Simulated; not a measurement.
# Cu started on a Zn site in wurtzite ZnO, 192 atoms, charge −1

How does the host give way around this defect, and what happens to the levels at the gap? The levels of theory are PBEsol and HSE06.

Program: an electronic-structure code, PAW, plane waves. These are calculated values, not measurements.

### Step 1. Starting point

192 atoms (95 Zn, 96 O, 1 Cu); a = 12.920 Å, b = 16.783 Å, c = 10.429 Å, α = 90.00°, β = 90.00°, γ = 90.00°. All atoms were shaken off their sites by about 0.02 Å along each axis. Defect site 1: (0.500, 0.444, 0.499).

Steps to follow: (2) PBEsol relaxation at the single k point (¼, ¼, ¼), on 1 × NVIDIA GB300 Max-Q with 8 threads of Arm Neoverse-V2; (3) HSE06 single point at the single k point (¼, ¼, ¼), on 1 × NVIDIA GB300 Max-Q with 8 threads of Arm Neoverse-V2.

### Step 2. PBEsol relaxation in the fixed cell

in.yaml

```yaml
crystal:
  lattice:
    - [12.919696, 0.000000, 0.000000]
    - [0.000000, 16.783178, 0.000000]
    - [0.000000, 0.000000, 10.429038]
  atoms:
    - { symbol: Zn, position: [0.121976, 0.056978, 0.247397] }
    - { symbol: Zn, position: [0.123938, 0.054610, 0.749331] }
    - { symbol: Zn, position: [0.997624, 0.222275, 0.248252] }
    - { symbol: Zn, position: [0.998596, 0.222181, 0.750982] }
    - { symbol: Zn, position: [0.378593, 0.055539, 0.247531] }
    - { symbol: Zn, position: [0.373707, 0.055695, 0.750207] }
    - { symbol: Zn, position: [0.247578, 0.221800, 0.248858] }
    - { symbol: Zn, position: [0.249895, 0.220014, 0.750459] }
    - { symbol: Zn, position: [0.124861, 0.390703, 0.249760] }
    - { symbol: Zn, position: [0.125021, 0.386964, 0.750966] }
    - { symbol: Zn, position: [0.997375, 0.554375, 0.247939] }
    - { symbol: Zn, position: [0.001179, 0.555785, 0.749867] }
    - { symbol: Zn, position: [0.625303, 0.055369, 0.249565] }
    - { symbol: Zn, position: [0.624172, 0.056555, 0.749976] }
    - { symbol: Zn, position: [0.500325, 0.221978, 0.247295] }
    - { symbol: Zn, position: [0.500170, 0.222630, 0.752336] }
    - { symbol: Zn, position: [0.377365, 0.389342, 0.249227] }
    - { symbol: Zn, position: [0.373641, 0.390604, 0.749168] }
    - { symbol: Zn, position: [0.248324, 0.554767, 0.248283] }
    - { symbol: Zn, position: [0.251086, 0.557254, 0.750059] }
    - { symbol: Zn, position: [0.123095, 0.720665, 0.250720] }
    - { symbol: Zn, position: [0.126926, 0.720204, 0.751863] }
    - { symbol: Zn, position: [0.001531, 0.888031, 0.251527] }
    - { symbol: Zn, position: [0.998733, 0.889700, 0.748280] }
    - { symbol: Zn, position: [0.873011, 0.055086, 0.250411] }
    - { symbol: Zn, position: [0.876736, 0.055286, 0.749073] }
    - { symbol: Zn, position: [0.752311, 0.221387, 0.246622] }
    - { symbol: Zn, position: [0.746490, 0.222747, 0.749562] }
    - { symbol: Zn, position: [0.623821, 0.391386, 0.250038] }
    - { symbol: Zn, position: [0.627489, 0.389565, 0.748096] }
    - { symbol: Zn, position: [0.500229, 0.557015, 0.249405] }
    - { symbol: Zn, position: [0.498619, 0.554703, 0.753044] }
    - { symbol: Zn, position: [0.373142, 0.721542, 0.249247] }
    - { symbol: Zn, position: [0.375460, 0.723840, 0.746632] }
    - { symbol: Zn, position: [0.248356, 0.890910, 0.249305] }
    - { symbol: Zn, position: [0.250482, 0.891347, 0.747246] }
    - { symbol: Zn, position: [0.874738, 0.387681, 0.249050] }
    - { symbol: Zn, position: [0.874553, 0.387471, 0.749180] }
    - { symbol: Zn, position: [0.749450, 0.553936, 0.249670] }
    - { symbol: Zn, position: [0.750176, 0.557052, 0.751686] }
    - { symbol: Zn, position: [0.625124, 0.722500, 0.249422] }
    - { symbol: Zn, position: [0.624141, 0.723601, 0.746373] }
    - { symbol: Zn, position: [0.499697, 0.889673, 0.245799] }
    - { symbol: Zn, position: [0.496950, 0.888353, 0.748657] }
    - { symbol: Zn, position: [0.873429, 0.722344, 0.250010] }
    - { symbol: Zn, position: [0.872454, 0.721555, 0.749718] }
    - { symbol: Zn, position: [0.747921, 0.891523, 0.246796] }
    - { symbol: Zn, position: [0.753653, 0.888813, 0.750814] }
    - { symbol: Zn, position: [0.001471, 0.111986, 0.497816] }
    - { symbol: Zn, position: [0.998238, 0.113248, 0.998048] }
    - { symbol: Zn, position: [0.248989, 0.111376, 0.499209] }
    - { symbol: Zn, position: [0.251440, 0.110781, 0.003484] }
    - { symbol: Zn, position: [0.127354, 0.279602, 0.502896] }
    - { symbol: Zn, position: [0.123545, 0.276572, 0.002080] }
    - { symbol: Zn, position: [0.998441, 0.442778, 0.499522] }
    - { symbol: Zn, position: [0.005396, 0.444398, 0.998243] }
    - { symbol: Zn, position: [0.499133, 0.111168, 0.494481] }
    - { symbol: Zn, position: [0.503100, 0.112158, 0.998578] }
    - { symbol: Zn, position: [0.375822, 0.278737, 0.502822] }
    - { symbol: Zn, position: [0.375033, 0.277408, 0.002124] }
    - { symbol: Zn, position: [0.251413, 0.443226, 0.499809] }
    - { symbol: Zn, position: [0.251942, 0.444198, 0.001165] }
    - { symbol: Zn, position: [0.127063, 0.611806, 0.500889] }
    - { symbol: Zn, position: [0.127186, 0.612577, 0.997418] }
    - { symbol: Zn, position: [0.003977, 0.778502, 0.501329] }
    - { symbol: Zn, position: [0.998982, 0.776844, 0.999429] }
    - { symbol: Zn, position: [0.751596, 0.112039, 0.499809] }
    - { symbol: Zn, position: [0.750555, 0.113914, 0.000658] }
    - { symbol: Zn, position: [0.624782, 0.278548, 0.500761] }
    - { symbol: Zn, position: [0.625635, 0.276968, 0.999332] }
    - { symbol: Zn, position: [0.500480, 0.443432, 0.994460] }
    - { symbol: Zn, position: [0.373484, 0.612681, 0.496588] }
    - { symbol: Zn, position: [0.373167, 0.610482, 0.996313] }
    - { symbol: Zn, position: [0.251138, 0.777292, 0.495117] }
    - { symbol: Zn, position: [0.250207, 0.777864, 0.998115] }
    - { symbol: Zn, position: [0.124590, 0.945169, 0.500533] }
    - { symbol: Zn, position: [0.122793, 0.943003, 0.997434] }
    - { symbol: Zn, position: [0.874485, 0.275560, 0.499614] }
    - { symbol: Zn, position: [0.875409, 0.278458, 0.002104] }
    - { symbol: Zn, position: [0.748214, 0.444225, 0.499258] }
    - { symbol: Zn, position: [0.753479, 0.445130, 0.999960] }
    - { symbol: Zn, position: [0.623960, 0.608813, 0.500688] }
    - { symbol: Zn, position: [0.623960, 0.610789, 0.999807] }
    - { symbol: Zn, position: [0.502095, 0.776677, 0.503567] }
    - { symbol: Zn, position: [0.497888, 0.777638, 0.003057] }
    - { symbol: Zn, position: [0.375354, 0.943854, 0.500571] }
    - { symbol: Zn, position: [0.373369, 0.944253, 0.997207] }
    - { symbol: Zn, position: [0.875056, 0.612283, 0.496739] }
    - { symbol: Zn, position: [0.875746, 0.610462, 0.998654] }
    - { symbol: Zn, position: [0.750921, 0.779031, 0.500592] }
    - { symbol: Zn, position: [0.753622, 0.778988, 0.996723] }
    - { symbol: Zn, position: [0.626466, 0.944364, 0.496460] }
    - { symbol: Zn, position: [0.624503, 0.944645, 0.001345] }
    - { symbol: Zn, position: [0.872221, 0.944331, 0.499333] }
    - { symbol: Zn, position: [0.875354, 0.943485, 0.999678] }
    - { symbol: O, position: [0.997804, 0.113194, 0.190093] }
    - { symbol: O, position: [0.001318, 0.110532, 0.688696] }
    - { symbol: O, position: [0.250824, 0.111185, 0.190358] }
    - { symbol: O, position: [0.249524, 0.111785, 0.688962] }
    - { symbol: O, position: [0.125026, 0.278911, 0.187097] }
    - { symbol: O, position: [0.126014, 0.278899, 0.688677] }
    - { symbol: O, position: [0.998320, 0.444198, 0.189648] }
    - { symbol: O, position: [0.998978, 0.446384, 0.689155] }
    - { symbol: O, position: [0.498483, 0.108017, 0.192057] }
    - { symbol: O, position: [0.500215, 0.108993, 0.691813] }
    - { symbol: O, position: [0.371691, 0.277391, 0.188210] }
    - { symbol: O, position: [0.372752, 0.276241, 0.687660] }
    - { symbol: O, position: [0.249797, 0.444742, 0.187854] }
    - { symbol: O, position: [0.248544, 0.444013, 0.685198] }
    - { symbol: O, position: [0.124901, 0.613357, 0.186234] }
    - { symbol: O, position: [0.122368, 0.610171, 0.687818] }
    - { symbol: O, position: [0.999074, 0.778635, 0.188716] }
    - { symbol: O, position: [0.996214, 0.778938, 0.688059] }
    - { symbol: O, position: [0.749462, 0.111142, 0.188071] }
    - { symbol: O, position: [0.752465, 0.109376, 0.691365] }
    - { symbol: O, position: [0.623608, 0.277428, 0.190637] }
    - { symbol: O, position: [0.625646, 0.277401, 0.690965] }
    - { symbol: O, position: [0.496813, 0.447061, 0.191018] }
    - { symbol: O, position: [0.500763, 0.444177, 0.690859] }
    - { symbol: O, position: [0.374461, 0.610038, 0.187907] }
    - { symbol: O, position: [0.375337, 0.610755, 0.690099] }
    - { symbol: O, position: [0.248699, 0.777683, 0.191001] }
    - { symbol: O, position: [0.248863, 0.779407, 0.687234] }
    - { symbol: O, position: [0.126064, 0.942862, 0.187701] }
    - { symbol: O, position: [0.125525, 0.945670, 0.686365] }
    - { symbol: O, position: [0.874863, 0.276789, 0.187882] }
    - { symbol: O, position: [0.871961, 0.278266, 0.691020] }
    - { symbol: O, position: [0.748489, 0.444526, 0.189461] }
    - { symbol: O, position: [0.749932, 0.444145, 0.689481] }
    - { symbol: O, position: [0.625584, 0.612257, 0.189331] }
    - { symbol: O, position: [0.626695, 0.612752, 0.690666] }
    - { symbol: O, position: [0.500651, 0.779108, 0.191009] }
    - { symbol: O, position: [0.501852, 0.778490, 0.690131] }
    - { symbol: O, position: [0.373002, 0.945071, 0.185695] }
    - { symbol: O, position: [0.375010, 0.946953, 0.689694] }
    - { symbol: O, position: [0.876822, 0.613182, 0.192943] }
    - { symbol: O, position: [0.875741, 0.612556, 0.685530] }
    - { symbol: O, position: [0.747125, 0.777660, 0.187150] }
    - { symbol: O, position: [0.748888, 0.777892, 0.686677] }
    - { symbol: O, position: [0.624349, 0.943078, 0.187880] }
    - { symbol: O, position: [0.625670, 0.943106, 0.687859] }
    - { symbol: O, position: [0.874974, 0.941724, 0.189947] }
    - { symbol: O, position: [0.872382, 0.945318, 0.688913] }
    - { symbol: O, position: [0.125975, 0.055970, 0.439509] }
    - { symbol: O, position: [0.124619, 0.054823, 0.938791] }
    - { symbol: O, position: [0.999000, 0.221899, 0.437697] }
    - { symbol: O, position: [0.001311, 0.222046, 0.937115] }
    - { symbol: O, position: [0.376834, 0.055571, 0.437860] }
    - { symbol: O, position: [0.376679, 0.056560, 0.939152] }
    - { symbol: O, position: [0.249622, 0.221810, 0.437622] }
    - { symbol: O, position: [0.251128, 0.222505, 0.937588] }
    - { symbol: O, position: [0.122636, 0.388741, 0.436165] }
    - { symbol: O, position: [0.125532, 0.390889, 0.937224] }
    - { symbol: O, position: [0.000518, 0.555308, 0.441418] }
    - { symbol: O, position: [0.000664, 0.557123, 0.939103] }
    - { symbol: O, position: [0.625325, 0.054959, 0.437753] }
    - { symbol: O, position: [0.624416, 0.057563, 0.940185] }
    - { symbol: O, position: [0.499222, 0.221585, 0.437690] }
    - { symbol: O, position: [0.500447, 0.221014, 0.941222] }
    - { symbol: O, position: [0.377379, 0.385814, 0.439272] }
    - { symbol: O, position: [0.374700, 0.388347, 0.941366] }
    - { symbol: O, position: [0.250736, 0.556665, 0.440683] }
    - { symbol: O, position: [0.251476, 0.555037, 0.940697] }
    - { symbol: O, position: [0.123280, 0.723081, 0.442171] }
    - { symbol: O, position: [0.128279, 0.723624, 0.938407] }
    - { symbol: O, position: [0.004323, 0.888268, 0.437806] }
    - { symbol: O, position: [0.998681, 0.891147, 0.938437] }
    - { symbol: O, position: [0.875768, 0.056912, 0.443586] }
    - { symbol: O, position: [0.877655, 0.057160, 0.935518] }
    - { symbol: O, position: [0.748995, 0.220989, 0.442878] }
    - { symbol: O, position: [0.748742, 0.221398, 0.939774] }
    - { symbol: O, position: [0.624043, 0.392688, 0.436744] }
    - { symbol: O, position: [0.623563, 0.390699, 0.942145] }
    - { symbol: O, position: [0.503266, 0.553123, 0.437304] }
    - { symbol: O, position: [0.499681, 0.556330, 0.940731] }
    - { symbol: O, position: [0.377554, 0.722751, 0.437087] }
    - { symbol: O, position: [0.377445, 0.723696, 0.937157] }
    - { symbol: O, position: [0.248099, 0.888828, 0.436853] }
    - { symbol: O, position: [0.252107, 0.887862, 0.938748] }
    - { symbol: O, position: [0.874279, 0.390412, 0.440574] }
    - { symbol: O, position: [0.877095, 0.390714, 0.936638] }
    - { symbol: O, position: [0.750857, 0.554178, 0.438187] }
    - { symbol: O, position: [0.750503, 0.552547, 0.938347] }
    - { symbol: O, position: [0.622865, 0.723005, 0.440573] }
    - { symbol: O, position: [0.624555, 0.722119, 0.940842] }
    - { symbol: O, position: [0.501315, 0.887436, 0.438474] }
    - { symbol: O, position: [0.499395, 0.889184, 0.937212] }
    - { symbol: O, position: [0.875396, 0.722332, 0.441648] }
    - { symbol: O, position: [0.873718, 0.721824, 0.939513] }
    - { symbol: O, position: [0.749794, 0.890491, 0.439423] }
    - { symbol: O, position: [0.753564, 0.889613, 0.936665] }
    - { symbol: Cu, position: [0.500513, 0.446567, 0.497407] }
  symmetry: { detect: false }
kpoints:
  mp_grid: { grid: [1, 1, 1], shift: [0.25, 0.25, 0.25] }
hamiltonian:
  xc: pbesol
total_charge: -1
scf:
  occupations: { method: fermi_dirac, width: 0.01 }
relax:
  f_tol: 0.03
  max_steps: 80
  escape_saddle: false
  adjacent_minimum: "off"
output:
  forces: true
  eigenvalues: true
  populations: true
  charged_corrections: { epsilon: 8.3 }
```

The run is started by

```
$ dft run in.yaml --threads 8 --pin off --max-ram 118750MiB --runs-dir r --events-out ev --progress --plain --backend cuda --devices 0,
```

The log of this run was not kept. Its report gave:

| item | value |
| --- | --- |
| plane waves | 44281 |
| k points | 1 |
| bands | 1060 |
| electrons | 1736 |
| SCF iterations of the last step | 11 |
| free energy (eV) | -372141.3402 |
| E at zero smearing (eV) | -372141.3402 |
| Fermi energy (eV) | 8.625 |
| largest force (eV/Å) | 0.029 on atom 192 |
| monopole term (eV) | 0.176 |

Run time: 36 s. Hardware: 1 × NVIDIA GB300 Max-Q with 8 threads of Arm Neoverse-V2, shared host; peak host memory 2.8 GiB.

The walk:

| accepted step | energy change (eV) | largest force component (eV/Å) | SCF cycles |
| --- | --- | --- | --- |
| 1 | 0.000 | 1.263 | 15 |
| 2 | -0.891 | 0.891 | 16 |
| 3 | -1.589 | 0.228 | 11 |
| 4 | -1.608 | 0.144 | 12 |
| 5 | -1.619 | 0.031 | 13 |
| 6 | -1.621 | 0.027 | 11 |

Largest shifts, less the median shift:

| atom | shift (Å) | dx | dy | dz |
| --- | --- | --- | --- | --- |
| Cu192 | 0.167 | -0.128 | -0.043 | 0.098 |
| O160 | 0.103 | -0.089 | 0.015 | -0.050 |
| O174 | 0.090 | -0.035 | 0.080 | -0.021 |
| O118 | 0.089 | 0.040 | -0.042 | -0.068 |
| Zn56 | 0.073 | -0.071 | 0.000 | 0.013 |
| O172 | 0.067 | 0.021 | -0.064 | 0.004 |
| Zn72 | 0.067 | 0.039 | -0.051 | 0.018 |
| O173 | 0.066 | 0.030 | -0.037 | -0.045 |

Distances from the placed atom Cu192:

| atom | before (Å) | after (Å) | own shift (Å) |
| --- | --- | --- | --- |
| O160 | 1.984 | 1.975 | 0.103 |
| O119 | 2.018 | 1.980 | 0.057 |
| O174 | 1.895 | 2.056 | 0.092 |
| O172 | 1.940 | 2.105 | 0.066 |
| Zn18 | 3.235 | 3.073 | 0.035 |
| Zn61 | 3.219 | 3.096 | 0.029 |
| Zn32 | 3.225 | 3.133 | 0.063 |
| Zn72 | 3.235 | 3.148 | 0.066 |

At the single k point (¼, ¼, ¼) the filled levels end at 8.542 eV and the empty ones begin at 8.709 eV, a spacing of 0.17 eV.

(Continued in part 2 of 2.)
